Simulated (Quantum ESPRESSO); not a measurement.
Crystal: YI.

```xyz
2
Lattice="0.0000 3.0374 3.0374 3.0374 0.0000 3.0374 3.0374 3.0374 0.0000" Properties=species:S:1:pos:R:3 pbc="T T T"
Y     0.0000    0.0000    0.0000
I     3.0374    3.0374    3.0374
```

The cell was built by a generator and needn't be a form met in nature.

Below is the output of Quantum ESPRESSO 7.5 for this cell. Logs are shortened: lines on timing, memory, paths and dates and some standing lists are left out, and cuts for length are marked.

```text
This program is part of the open-source Quantum ESPRESSO suite
     for quantum simulation of materials; please cite
[... 9 lines left out ...]
     --------------------
     sticks:   dense  smooth     PW     G-vecs:    dense   smooth      PW
     Sum        1993    1003    301                58887    20827    3479

     Using Slab Decomposition

     bravais-lattice index     =            0
     lattice parameter (alat)  =       8.1174  a.u.
     unit-cell volume          =     378.2060 (a.u.)^3
     number of atoms/cell      =            2
     number of atomic types    =            2
     number of electrons       =        18.00
     number of Kohn-Sham states=           15
     kinetic-energy cutoff     =      55.0000  Ry
     charge density cutoff     =     440.0000  Ry
     scf convergence threshold =      4.0E-10
     mixing beta               =       0.5000
     number of iterations used =            8  plain     mixing
     Exchange-correlation= SLA  PW   PBX  PBC
                           (   1   4   3   4   0   0   0)

     celldm(1)=   8.117354  celldm(2)=   0.000000  celldm(3)=   0.000000
     celldm(4)=   0.000000  celldm(5)=   0.000000  celldm(6)=   0.000000

     crystal axes: (cart. coord. in units of alat)
               a(1) = (   0.000000   0.707107   0.707107 )
               a(2) = (   0.707107   0.000000   0.707107 )
               a(3) = (   0.707107   0.707107   0.000000 )

     reciprocal axes: (cart. coord. in units 2 pi/alat)
               b(1) = ( -0.707107  0.707107  0.707107 )
               b(2) = (  0.707107 -0.707107  0.707107 )
               b(3) = (  0.707107  0.707107 -0.707107 )

     PseudoPot. # 1 for Y  read from file:
     Y_pbe_v1.uspp.F.UPF
     Pseudo is Ultrasoft + core correction, Zval = 11.0
     Generated by new atomic code, or converted to UPF format
     Using radial grid of  885 points,  6 beta functions with:
                l(1) =   0
                l(2) =   0
                l(3) =   1
                l(4) =   1
                l(5) =   2
                l(6) =   2
     Q(r) pseudized with  6 coefficients,  rinner =    1.200   1.200   1.200
                                                       1.200   1.200

     PseudoPot. # 2 for I  read from file:
[... 58 lines left out ...]

     Initial potential from superposition of free atoms

     starting charge      17.9955, renormalised to      18.0000

     negative rho (up, down):  4.343E-02 0.000E+00
     Starting wfcs are   17 randomized atomic wfcs

     Self-consistent Calculation

     iteration #  1     ecut=    55.00 Ry     beta= 0.50
     Davidson diagonalization with overlap
     ethr =  1.00E-02,  avg # of iterations =  3.5

     Threshold (ethr) on eigenvalues was too large:
     Diagonalizing with lowered threshold

     Davidson diagonalization with overlap
     ethr =  8.32E-05,  avg # of iterations =  4.2

     negative rho (up, down):  4.216E-02 0.000E+00
[... 58 lines left out ...]
     iteration #  8     ecut=    55.00 Ry     beta= 0.50
     Davidson diagonalization with overlap
     ethr =  2.56E-11,  avg # of iterations =  2.4

     negative rho (up, down):  4.102E-02 0.000E+00

     End of self-consistent calculation

          k = 0.0000 0.0000 0.0000 (  2637 PWs)   bands (ev):

   -31.9496 -11.9888 -11.9888 -11.9888  -4.4689   7.1607   7.1607   7.1607
    11.0583  11.0583  11.0583  11.6107  11.6107  11.6201  16.8375
[... 93 lines left out ...]
   -31.9396 -12.0891 -12.0831 -12.0233  -3.8278   5.2186   5.2260   6.0412
    10.6498  13.3297  13.6716  13.6935  13.8448  14.8190  17.2294

          k =-0.7071 0.0000 0.0000 (  2586 PWs)   bands (ev):

   -31.9394 -12.1097 -12.0378 -12.0378  -3.9575   5.0131   6.3623   6.3623
     9.3258  12.5330  12.6014  14.2330  14.2330  14.3776  18.0163

          k = 0.3536 0.1768 0.0000 (  2609 PWs)   bands (ev):
[... 26 lines left out ...]
   -31.9401 -12.1065 -12.0648 -12.0202  -3.7833   4.8077   5.5405   5.7946
    12.0274  12.1111  13.0561  13.8520  14.4474  15.9340  17.1983

          k =-0.7071 0.1768-0.0000 (  2594 PWs)   bands (ev):

   -31.9394 -12.0992 -12.0483 -12.0454  -3.8875   5.1172   5.8510   5.9874
    10.1474  12.6389  13.5943  13.6149  14.2392  14.5820  17.5867

          k =-0.7071 0.3536 0.0000 (  2608 PWs)   bands (ev):

   -31.9394 -12.0737 -12.0737 -12.0530  -3.8156   5.4222   5.4481   5.4481
    11.8970  11.8970  12.7218  13.8348  14.2455  17.0101  17.2029

     the Fermi energy is    11.9518 ev

!    total energy              =    -466.47535097 Ry
     estimated scf accuracy    <          1.3E-10 Ry
     smearing contrib. (-TS)   =      -0.00174728 Ry
     internal energy E=F+TS    =    -466.47360368 Ry

     The total energy is F=E-TS. E is the sum of the following terms:
     one-electron contribution =     -14.84121835 Ry
     hartree contribution      =      15.29505968 Ry
     xc contribution           =     -63.89161638 Ry
     ewald contribution        =     -82.51502768 Ry
     one-center paw contrib.   =    -320.52080095 Ry

     convergence has been achieved in   8 iterations

     negative rho (up, down):  4.102E-02 0.000E+00

     Forces acting on atoms (cartesian axes, Ry/au):

     atom    1 type  1   force =     0.00000000   -0.00000000   -0.00000000
     atom    2 type  2   force =    -0.00000000    0.00000000    0.00000000

     Total force =     0.000000     Total SCF correction =     0.000000

     Computing stress (Cartesian axis) and pressure

     negative rho (up, down):  4.102E-02 0.000E+00
          total   stress  (Ry/bohr**3)                   (kbar)     P=       34.21
   0.00023255   0.00000000   0.00000000           34.21        0.00        0.00
   0.00000000   0.00023255   0.00000000            0.00       34.21        0.00
   0.00000000  -0.00000000   0.00023255            0.00       -0.00       34.21

=------------------------------------------------------------------------------=
   JOB DONE.
=------------------------------------------------------------------------------=
```

Task: Write the input and the command behind it.

Result: Single point with PBE, no spin polarisation. The files as run (others can give the same):

pw.in
```
&CONTROL
  calculation = 'scf'
  prefix = 'pwscf'
  outdir = './tmp'
  pseudo_dir = './pseudo'
  tprnfor = .true.
  tstress = .true.
  disk_io = 'nowf'
/
&SYSTEM
  ibrav = 0
  nat = 2
  ntyp = 2
  ecutwfc = 55
  ecutrho = 440
  nbnd = 15
  occupations = 'smearing'
  smearing = 'fd'
  degauss = 0.00367493
/
&ELECTRONS
  conv_thr = 4d-10
  electron_maxstep = 120
  mixing_beta = 0.5
/
ATOMIC_SPECIES
Y     88.9058 Y_pbe_v1.uspp.F.UPF
I    126.9045 I.pbe-n-kjpaw_psl.0.2.UPF
CELL_PARAMETERS angstrom
   0.0000000000    3.0373902900    3.0373902900
   3.0373902900    0.0000000000    3.0373902900
   3.0373902900    3.0373902900    0.0000000000
ATOMIC_POSITIONS crystal
Y      0.0000000000    0.0000000000    0.0000000000
I      0.5000000000    0.5000000000    0.5000000000
K_POINTS automatic
8 8 8 0 0 0
```

Potentials or basis: SSSP 1.3 efficiency PBE.
Run with:
```bash
$ OMP_NUM_THREADS=1 pw.x -in pw.in > pw.out
```

The PBE single point behind this (2 atoms in its input) took 26 s (wall time) on one thread of Intel Xeon Platinum 8375C (Ice Lake). The host was shared with other jobs.
